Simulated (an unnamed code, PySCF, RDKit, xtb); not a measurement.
# Solving SnSi2H3BrO, step by step, part 2 of 2

Given the formula SnSi2H3BrO and nothing else, which arrangement of the atoms is the most stable in the gas at 298.15 K, and what are its properties?

xtb, the unnamed code and PySCF; isolated molecules. The steps go on from the part before.

### Step 10. Last filter: a higher level

Single points at CCSD(T)/def2-SVP + MP2/def2-TZVPP - MP2/def2-SVP on the refined geometries decide the order.

c359a, CCSD(T)/def2-SVP:

File input.yaml:

```yaml
crystal:
  periodic: [false, false, false]
  atoms:
    - {symbol: Br, position_ang: [-2.495563, 1.017162, 1.204576]}
    - {symbol: O, position_ang: [0.713474, 0.509152, 1.271165]}
    - {symbol: Si, position_ang: [-0.560591, -0.136779, 0.404658]}
    - {symbol: Si, position_ang: [0.891874, 2.084353, 0.578877]}
    - {symbol: Sn, position_ang: [-1.078011, 1.794295, -1.284865]}
    - {symbol: H, position_ang: [-0.804904, -1.552837, 0.812038]}
    - {symbol: H, position_ang: [2.273902, 2.183189, 0.008486]}
    - {symbol: H, position_ang: [0.757674, 3.100805, 1.666459]}
basis:
  gaussian:
    orbitals: def2-SVP
total_charge: 0
correlation:
  method: ccsd_t
  frozen_orbitals: {Br: 9, H: 0, Si: 5, O: 1, Sn: 4}
```

Started as:

```bash
dft run input.yaml --threads 2 --pin off --max-ram 4350MiB --events-out events.jsonl --progress --plain --runs-dir runs
```

Log, shortened:

```text
Warning: RAYON_NUM_THREADS=2 ignored (pool sized by the plan → 2); use --threads N
Functional definition: HF
  name "HF"
[...]
1262 factors; integrals over basis functions are off by at most 1.2e-3 eV
[...]
mean field -93601.19310241 eV, -3439.7804013460 hartree, gradient 1.1e-6 eV, S^2 0.000000; 0 other end points of the search recorded, 0 dependent functions left out
24 core orbitals not correlated: weight in the atoms' cores, before any rotation towards them, 1.000 or more for the frozen orbitals, at most 0.000 for the correlated occupied ones
reference -93601.19310241 eV, -3439.7804013460 hartree; 24, 24 occupied and 75, 75 virtual orbitals, 1262 factors
second order -18.85727872 eV of doubles, -0.00000000 eV of singles
cycle   1  -19.19170237 eV  change   -3.3e-1 eV  update   1.2e-1
[...]
cycle  10  -19.88276231 eV  change    2.5e-5 eV  update   4.5e-5
perturbative correction -0.64117240 eV, -0.0235626511 hartree
Total energy: -93621.71703711 eV, -3440.5346420349 hartree
```

It took 23 s on 2 threads of Intel Xeon Platinum 8259CL at 2.50GHz (Skylake/Cascade Lake), shared host; peak memory 0.69 GiB.

### Step 11. c359a at MP2/def2-TZVPP

input.yaml, as its differences from that of step 10:

```diff
@@ -12,7 +12,3 @@
 basis:
-  gaussian:
-    orbitals: def2-SVP
-total_charge: 0
-correlation:
-  method: ccsd_t
-  frozen_orbitals: {Br: 9, H: 0, Si: 5, O: 1, Sn: 4}
+  gaussian: {orbitals: def2-TZVPP}
+correlation: {method: mp2, frozen_orbitals: {Br: 9, H: 0, Si: 5, O: 1, Sn: 4}}
```

Started as:

```bash
dft run input.yaml --threads 2 --pin off --max-ram 4350MiB --events-out events.jsonl --progress --plain --runs-dir runs
```

Log, shortened:

```text
Warning: RAYON_NUM_THREADS=2 ignored (pool sized by the plan → 2); use --threads N
[... 2 set-up lines as earlier in the session ...]
[...]
1727 factors; integrals over basis functions are off by at most 7.5e-4 eV
[...]
mean field -93618.41070381 eV, -3440.4131365269 hartree, gradient 2.2e-6 eV, S^2 0.000000; 0 other end points of the search recorded, 0 dependent functions left out
24 core orbitals not correlated: weight in the atoms' cores, before any rotation towards them, 1.000 or more for the frozen orbitals, at most 0.000 for the correlated occupied ones
reference -93618.41070381 eV, -3440.4131365269 hartree; 24, 24 occupied and 207, 207 virtual orbitals, 1727 factors
second order -28.73729683 eV of doubles, -0.00000000 eV of singles
Total energy: -93647.14800064 eV, -3441.4692127066 hartree
```

Wall time 14 s (2 threads of Intel Xeon Platinum 8259CL at 2.50GHz (Skylake/Cascade Lake), shared host); peak memory 0.82 GiB.

### Step 12. c254b at CCSD(T)/def2-SVP

File input.yaml:

```yaml
crystal:
  periodic: [false, false, false]
  atoms:
    - {symbol: Br, position_ang: [0.675644, 2.401797, -1.393316]}
    - {symbol: O, position_ang: [1.566341, 1.589948, 1.487992]}
    - {symbol: Si, position_ang: [0.905394, 0.713387, 0.258259]}
    - {symbol: Si, position_ang: [-1.291216, 0.851519, 0.986878]}
    - {symbol: Sn, position_ang: [0.116284, 3.124635, 1.598358]}
    - {symbol: H, position_ang: [1.805583, -0.304830, -0.355748]}
    - {symbol: H, position_ang: [-2.404946, 0.705661, -0.001486]}
    - {symbol: H, position_ang: [-1.544286, -0.022372, 2.179947]}
basis:
  gaussian:
    orbitals: def2-SVP
magnetization:
  spin_polarized: false
correlation:
  method: ccsd_t
  frozen_orbitals: {Br: 9, H: 0, Si: 5, O: 1, Sn: 4}
```

Started as:

```bash
dft run input.yaml --threads 2 --pin off --max-ram 4350MiB --events-out events.jsonl --progress --plain --runs-dir runs
```

Log, shortened:

```text
Warning: RAYON_NUM_THREADS=2 ignored (pool sized by the plan → 2); use --threads N
[... 2 set-up lines as earlier in the session ...]
[...]
1264 factors; integrals over basis functions are off by at most 1.1e-3 eV
[...]
mean field -93600.76276084 eV, -3439.7645865853 hartree, gradient 1.7e-6 eV, S^2 0.000000; 0 other end points of the search recorded, 0 dependent functions left out
24 core orbitals not correlated: weight in the atoms' cores, before any rotation towards them, 1.000 or more for the frozen orbitals, at most 0.000 for the correlated occupied ones
reference -93600.76276084 eV, -3439.7645865853 hartree; 24, 24 occupied and 75, 75 virtual orbitals, 1264 factors
second order -18.95876175 eV of doubles, -0.00000000 eV of singles
cycle   1  -19.22511510 eV  change   -2.7e-1 eV  update   1.4e-1
[...]
cycle  10  -19.96684637 eV  change    1.5e-5 eV  update   4.5e-5
perturbative correction -0.66114117 eV, -0.0242964897 hartree
Total energy: -93621.39074838 eV, -3440.5226511451 hartree
```

It took 24 s on 2 threads of Intel Xeon Platinum 8259CL at 2.50GHz (Skylake/Cascade Lake), shared host; peak memory 0.69 GiB.

### Step 13. Free energies and the winner

Energies in kcal/mol from c359a; G adds the thermal terms to the CCSD(T)/def2-SVP + MP2/def2-TZVPP - MP2/def2-SVP energy.

```
label                          SMILES     spin  r2SCAN-D4/def2-SVP, relaxed  HF/def2-SVP  MP2/def2-SVP  CCSD(T)/def2-SVP + MP2/def2-TZVPP - MP2/def2-SVP    G  share at equilibrium     T1
c359a    [O]1[SiH2][Sn]2[Br][SiH]12 ‡  singlet                          0.0          0.0           0.0                                               0.0  0.0               100.0 %  0.013
c669a  [Br][Si]12[H][Sn]1[SiH2][O]2 ‡  singlet                          9.3         15.5          10.6                                               8.4  7.6               < 0.1 %  0.013
c254b      [Br][SiH]1[O][Sn][SiH2]1 ‡  singlet                          7.8          9.9           7.6                                               9.4  8.6               < 0.1 %  0.014
```

‡ marks the bonded skeleton alone, with all bonds drawn single: no Lewis structure was assigned that passes a check against the bond lengths.

Lowest found: c359a, `[O]1[SiH2][Sn]2[Br][SiH]12` ‡, a singlet of point group C1. Some angles: Br1–Si3–O2 104.9°, Br1–Si3–Sn5 72.5°, O2–Si3–Sn5 101.6°, Si3–O2–Si4 102.9°, O2–Si4–Sn5 95.9°, Si3–Sn5–Si4 59.6°, Br1–Si3–H6 103.5°, O2–Si3–H6 110.5°, Sn5–Si3–H6 147.5°, O2–Si4–H7 107.9°.

```xyz
8

Br   -2.4956    1.0172    1.2046
O     0.7135    0.5092    1.2712
Si   -0.5606   -0.1368    0.4047
Si    0.8919    2.0844    0.5789
Sn   -1.0780    1.7943   -1.2849
H    -0.8049   -1.5528    0.8120
H     2.2739    2.1832    0.0085
H     0.7577    3.1008    1.6665
```

‡ marks the bonded skeleton alone, with all bonds drawn single: no Lewis structure was assigned that passes a check against the bond lengths.

### Step 14. Density, orbitals and dipole (PBE0/def2-SVPD)

File input.yaml:

```yaml
crystal:
  periodic: [false, false, false]
  atoms:
    - {symbol: Br, position_ang: [-2.495563, 1.017162, 1.204576]}
    - {symbol: O, position_ang: [0.713474, 0.509152, 1.271165]}
    - {symbol: Si, position_ang: [-0.560591, -0.136779, 0.404658]}
    - {symbol: Si, position_ang: [0.891874, 2.084353, 0.578877]}
    - {symbol: Sn, position_ang: [-1.078011, 1.794295, -1.284865]}
    - {symbol: H, position_ang: [-0.804904, -1.552837, 0.812038]}
    - {symbol: H, position_ang: [2.273902, 2.183189, 0.008486]}
    - {symbol: H, position_ang: [0.757674, 3.100805, 1.666459]}
basis:
  gaussian: {orbitals: def2-SVPD}
hamiltonian: {xc: pbe0}
output: {forces: true, orbitals: {seedname: orbitals}}
```

Started as:

```bash
dft run input.yaml --threads 2 --pin off --max-ram 4350MiB --events-out events.jsonl --progress --plain --runs-dir runs
```

Log, shortened:

```text
Warning: RAYON_NUM_THREADS=2 ignored (pool sized by the plan → 2); use --threads N
Functional definition: PBE0
  name "PBE0"
[...]
1737 factors; integrals over basis functions are off by at most 9.4e-4 eV
[...]
mean field -93700.41590474 eV, -3443.4267720761 hartree, gradient 9.9e-6 eV, S^2 0.000000; 0 other end points of the search recorded, 0 dependent functions left out
[...]
Atom 3 at     0.891874     2.084353     0.578877 Å, force    -0.026155     0.143662    -0.032360 eV/Å
Atom 4 at    -1.078011     1.794295    -1.284865 Å, force     0.052801    -0.022052     0.048565 eV/Å
Atom 5 at    -0.804904    -1.552837     0.812038 Å, force     0.008724     0.002526     0.004486 eV/Å
Atom 6 at     2.273902     2.183189     0.008486 Å, force    -0.001060    -0.027129    -0.002505 eV/Å
Atom 7 at     0.757674     3.100805     1.666459 Å, force    -0.006655    -0.021074     0.004071 eV/Å
Dipole moment:     0.035391     0.028811    -0.425632 e Å
```

Run time: 10 s. Hardware: 2 threads of Intel Xeon Platinum 8259CL at 2.50GHz (Skylake/Cascade Lake), shared host; peak memory 0.57 GiB.

### Step 15. Frequencies after a tight-binding relaxation (GFN2-xTB)

File start.xyz:

```xyz
8
c359a
Br    -2.495563     1.017162     1.204576
O      0.713474     0.509152     1.271165
Si    -0.560591    -0.136779     0.404658
Si     0.891874     2.084353     0.578877
Sn    -1.078011     1.794295    -1.284865
H     -0.804904    -1.552837     0.812038
H      2.273902     2.183189     0.008486
H      0.757674     3.100805     1.666459
```

Started as:

```bash
xtb start.xyz --gfn 2 --ohess tight
```

Log, shortened:

```text
[...]
         ::                     SUMMARY                     ::
         :::::::::::::::::::::::::::::::::::::::::::::::::::::
         :: total energy             -15.406966171371 Eh    ::
         :: gradient norm              0.000273707907 Eh/a0 ::
         :: HOMO-LUMO gap              1.790937340441 eV    ::
         ::.................................................::
         :: SCC energy               -15.460767399721 Eh    ::
         :: -> isotropic ES            0.052494859394 Eh    ::
         :: -> anisotropic ES         -0.000672038300 Eh    ::
         :: -> anisotropic XC         -0.017199221166 Eh    ::
         :: -> dispersion             -0.008923040773 Eh    ::
         :: repulsion energy           0.053801228350 Eh    ::
         :: add. restraining           0.000000000000 Eh    ::
         :: total charge               0.000000000000 e     ::
         :::::::::::::::::::::::::::::::::::::::::::::::::::::
[...]
          | TOTAL ENERGY              -15.406966171361 Eh   |
          | TOTAL ENTHALPY            -15.368340838696 Eh   |
          | TOTAL FREE ENERGY         -15.414268840117 Eh   |
          | GRADIENT NORM               0.000273777546 Eh/α |
[...]
```

### Step 16. Electronic excitations (TD-PBE0/def2-SVPD)

An in-house driver calls PySCF's response routines at TD-PBE0/def2-SVPD; it has no typed input.

Log:

```text
coarse grid: 40784 points
cycle   1  E = -3439.6455299730  dE = -1.989e+01  |g| = 3.105e+00  |ddm| = 1.367e+01
cycle   2  E = -3377.7923373385  dE =  6.185e+01  |g| = 7.869e+00  |ddm| = 3.645e+01
cycle   3  E = -3442.9614598276  dE = -6.517e+01  |g| = 1.426e+00  |ddm| = 3.581e+01
cycle   4  E = -3442.6679157036  dE =  2.935e-01  |g| = 1.659e+00  |ddm| = 2.878e+00
cycle   5  E = -3443.2751895515  dE = -6.073e-01  |g| = 5.911e-01  |ddm| = 1.820e+00
cycle   6  E = -3443.4090327707  dE = -1.338e-01  |g| = 2.473e-01  |ddm| = 1.547e+00
cycle   7  E = -3443.4226156105  dE = -1.358e-02  |g| = 1.094e-01  |ddm| = 6.125e-01
cycle   8  E = -3443.4265305336  dE = -3.915e-03  |g| = 2.780e-02  |ddm| = 2.255e-01
cycle   9  E = -3443.4267696971  dE = -2.392e-04  |g| = 9.024e-03  |ddm| = 5.683e-02
cycle  10  E = -3443.4267975228  dE = -2.783e-05  |g| = 2.032e-03  |ddm| = 1.989e-02
cycle  11  E = -3443.4267990779  dE = -1.555e-06  |g| = 5.370e-04  |ddm| = 5.691e-03
final grid: 78296 points
cycle  12  E = -3443.4268240728  dE = -2.315e-08  |g| = 6.272e-04  |ddm| = 3.599e-03
cycle  13  E = -3443.4268239724  dE =  1.004e-07  |g| = 8.422e-04  |ddm| = 2.713e-03
cycle  14  E = -3443.4268242202  dE = -2.478e-07  |g| = 1.248e-04  |ddm| = 1.528e-03
cycle  15  E = -3443.4268242240  dE = -3.792e-09  |g| = 2.574e-05  |ddm| = 1.930e-04
cycle  16  E = -3443.4268242241  dE = -1.555e-10  |g| = 4.451e-06  |ddm| = 4.537e-05
converged SCF energy = -3443.4268242241

Static polarisability (au): isotropic 128.472, principal 111.796 135.396 138.225

Singlet excitations
state   eV       nm        f      main configurations
  1   2.7883    444.7   0.00545   H->L 0.99
  2   3.1247    396.8   0.00017   H-1->L 0.98
  3   4.1412    299.4   0.00010   H->L+1 0.93
  4   4.7718    259.8   0.02244   H->L+3 0.53, H->L+2 0.23, H-1->L+1 0.18
  5   4.8599    255.1   0.06744   H-1->L+1 0.38, H->L+3 0.32, H-1->L+3 0.12
  6   4.9340    251.3   0.04856   H-1->L+2 0.59, H->L+2 0.21, H-1->L+1 0.13
  7   5.0489    245.6   0.11250   H-1->L+3 0.37, H-1->L+2 0.24, H->L+2 0.16
  8   5.0767    244.2   0.00639   H-2->L 0.61, H-3->L 0.29

Triplet excitations (Tamm-Dancoff, eV): 2.2122 2.5690 3.4890
```

The roots found:

```
excited state  energy (eV)  strength
            1        2.788    0.0054
            2        3.125    0.0002
            3        4.141    0.0001
            4        4.772    0.0224
            5        4.860    0.0674
            6        4.934    0.0486
            7        5.049    0.1125
            8        5.077    0.0064
```

### Step 17. The cation at the same geometry (PBE0/def2-SVPD)

File input.yaml:

```yaml
crystal:
  periodic: [false, false, false]
  atoms:
    - symbol: Br
      position_ang: [-2.495563, 1.017162, 1.204576]
    - symbol: O
      position_ang: [0.713474, 0.509152, 1.271165]
    - symbol: Si
      position_ang: [-0.560591, -0.136779, 0.404658]
    - symbol: Si
      position_ang: [0.891874, 2.084353, 0.578877]
    - symbol: Sn
      position_ang: [-1.078011, 1.794295, -1.284865]
    - symbol: H
      position_ang: [-0.804904, -1.552837, 0.812038]
    - symbol: H
      position_ang: [2.273902, 2.183189, 0.008486]
    - symbol: H
      position_ang: [0.757674, 3.100805, 1.666459]
basis:
  gaussian: {orbitals: def2-SVPD}
total_charge: 1
magnetization: {spin_polarized: true, initial_magnetization: 1}
hamiltonian: {xc: pbe0}
```

Started as:

```bash
dft run input.yaml --threads 2 --pin off --max-ram 4350MiB --events-out events.jsonl --progress --plain --runs-dir runs
```

Log, shortened:

```text
Warning: RAYON_NUM_THREADS=2 ignored (pool sized by the plan → 2); use --threads N
[... 2 set-up lines as earlier in the session ...]
[...]
1737 factors; integrals over basis functions are off by at most 9.4e-4 eV
[...]
mean field -93692.17700129 eV, -3443.1239979589 hartree, gradient 1.3e-5 eV, S^2 0.756678; 3 other end points of the search recorded, 0 dependent functions left out
reference -93692.17704482 eV, -3443.1239995586 hartree; 48, 47 occupied and 120, 121 virtual orbitals, 1737 factors
Total energy: -93692.17704482 eV, -3443.1239995586 hartree
```

Run time: 26 s. Hardware: 2 threads of Intel Xeon Platinum 8259CL at 2.50GHz (Skylake/Cascade Lake), shared host; peak memory 0.83 GiB.

Difference from the parent: 8.24 eV.

### Step 18. The anion at the same geometry (PBE0/def2-SVPD)

input.yaml, as its differences from that of step 17:

```diff
@@ -20,5 +20,11 @@
 basis:
-  gaussian: {orbitals: def2-SVPD}
-total_charge: 1
-magnetization: {spin_polarized: true, initial_magnetization: 1}
-hamiltonian: {xc: pbe0}
+  gaussian:
+    orbitals: def2-SVPD
+total_charge: -1
+scf:
+  lower_state_search: off
+hamiltonian:
+  xc: pbe0
+magnetization:
+  spin_polarized: true
+  initial_magnetization: 1
```

Started as:

```bash
dft run input.yaml --threads 2 --pin off --max-ram 4350MiB --events-out events.jsonl --progress --plain --runs-dir runs
```

Log, shortened:

```text
Warning: RAYON_NUM_THREADS=2 ignored (pool sized by the plan → 2); use --threads N
[... 2 set-up lines as earlier in the session ...]
[...]
1737 factors; integrals over basis functions are off by at most 9.4e-4 eV
[...]
mean field -93701.41965650 eV, -3443.4636592729 hartree, gradient 6.2e-6 eV, S^2 0.754929; 0 other end points of the search recorded, 0 dependent functions left out
reference -93701.41969549 eV, -3443.4636607057 hartree; 49, 48 occupied and 119, 120 virtual orbitals, 1737 factors
Total energy: -93701.41969549 eV, -3443.4636607057 hartree
Checks for a lower state left out: stability, starts, cluster_reference, orbital_swaps, neighbouring_geometries, increment
```

It took 9.9 s on 2 threads of Intel Xeon Platinum 8259CL at 2.50GHz (Skylake/Cascade Lake), shared host; peak memory 0.61 GiB.

Parent less the species with the added electron: 1.00 eV.

### Step 19. The triplet at the same geometry (PBE0/def2-SVPD)

File input.yaml:

```yaml
crystal:
  periodic: [false, false, false]
  atoms:
    - {symbol: Br, position_ang: [-2.495563, 1.017162, 1.204576]}
    - {symbol: O, position_ang: [0.713474, 0.509152, 1.271165]}
    - {symbol: Si, position_ang: [-0.560591, -0.136779, 0.404658]}
    - {symbol: Si, position_ang: [0.891874, 2.084353, 0.578877]}
    - {symbol: Sn, position_ang: [-1.078011, 1.794295, -1.284865]}
    - {symbol: H, position_ang: [-0.804904, -1.552837, 0.812038]}
    - {symbol: H, position_ang: [2.273902, 2.183189, 0.008486]}
    - {symbol: H, position_ang: [0.757674, 3.100805, 1.666459]}
basis:
  gaussian: {orbitals: def2-SVPD}
hamiltonian: {xc: pbe0}
magnetization: {spin_polarized: true, initial_magnetization: 2}
```

Started as:

```bash
dft run input.yaml --threads 2 --pin off --max-ram 4350MiB --events-out events.jsonl --progress --plain --runs-dir runs
```

Log, shortened:

```text
Warning: RAYON_NUM_THREADS=2 ignored (pool sized by the plan → 2); use --threads N
[... 2 set-up lines as earlier in the session ...]
[...]
1737 factors; integrals over basis functions are off by at most 9.4e-4 eV
[...]
mean field -93698.12756386 eV, -3443.3426770998 hartree, gradient 9.2e-6 eV, S^2 2.012108; 5 other end points of the search recorded, 0 dependent functions left out
reference -93698.12760495 eV, -3443.3426786100 hartree; 49, 47 occupied and 119, 121 virtual orbitals, 1737 factors
Total energy: -93698.12760495 eV, -3443.3426786100 hartree
```

It took 31 s on 2 threads of Intel Xeon Platinum 8259CL at 2.50GHz (Skylake/Cascade Lake), shared host; peak memory 0.83 GiB.

It lies 2.29 eV above the singlet.

### Step 20. Results

What follows sums up all 2 parts.

| quantity | value |
| --- | --- |
| lowest structure found | [O]1[SiH2][Sn]2[Br][SiH]12 ‡, singlet, C1 |
| next finalist | [Br][Si]12[H][Sn]1[SiH2][O]2 ‡, singlet, 7.6 kcal/mol higher in G |
| share at equilibrium, among the finalists | 100.0 % |
| funnel | 114 starts, 103 minima at GFN2-xTB, 19 screening runs, 4 rescued, 6 relaxed, 3 ranked |
| harmonic wavenumbers, lowest and highest (r2SCAN-D4/def2-SVP) | 96 and 2211 cm⁻¹ |
| rotational constants, same geometry | 0.04454, 0.03173, 0.02242 cm⁻¹ |
| dipole moment (PBE0/def2-SVPD) | 2.06 D |
| HOMO energy (PBE0/def2-SVPD) | -6.52 eV |
| LUMO energy (PBE0/def2-SVPD) | -2.52 eV |
| HOMO–LUMO gap (PBE0/def2-SVPD) | 4.00 eV |
| lowest excitation (TD-PBE0/def2-SVPD) | 2.79 eV (f = 0.005) |
| strongest of the states computed, same level | 5.05 eV (f = 0.113) |
| lowest triplet excitation, same level, Tamm-Dancoff | 2.21 eV |
| vertical ionisation energy | 8.24 eV |
| vertical electron affinity | 1.00 eV |
| vertical triplet less singlet | +2.29 eV |

The lowest structure found is `[O]1[SiH2][Sn]2[Br][SiH]12` ‡. Among the finalists first place is clear (7.6 kcal/mol); structures outside the list aren't covered. r2SCAN-D4/def2-SVP, relaxed, HF/def2-SVP and MP2/def2-SVP already put its bonding pattern lowest among the structures in one piece. Spin-orbit coupling, which matters for elements this heavy, is left out. 19 minima inside the window were never screened. The search is not exhaustive (a finite list of starts, one conformer a finalist), so a lower isomer can't be ruled out. Patterns outside the rules of the enumeration were met only by chance. The lowest isomer need not be the one that is made and kept in a bottle, which depends on barriers.

‡ marks the bonded skeleton alone, with all bonds drawn single: no Lewis structure was assigned that passes a check against the bond lengths.
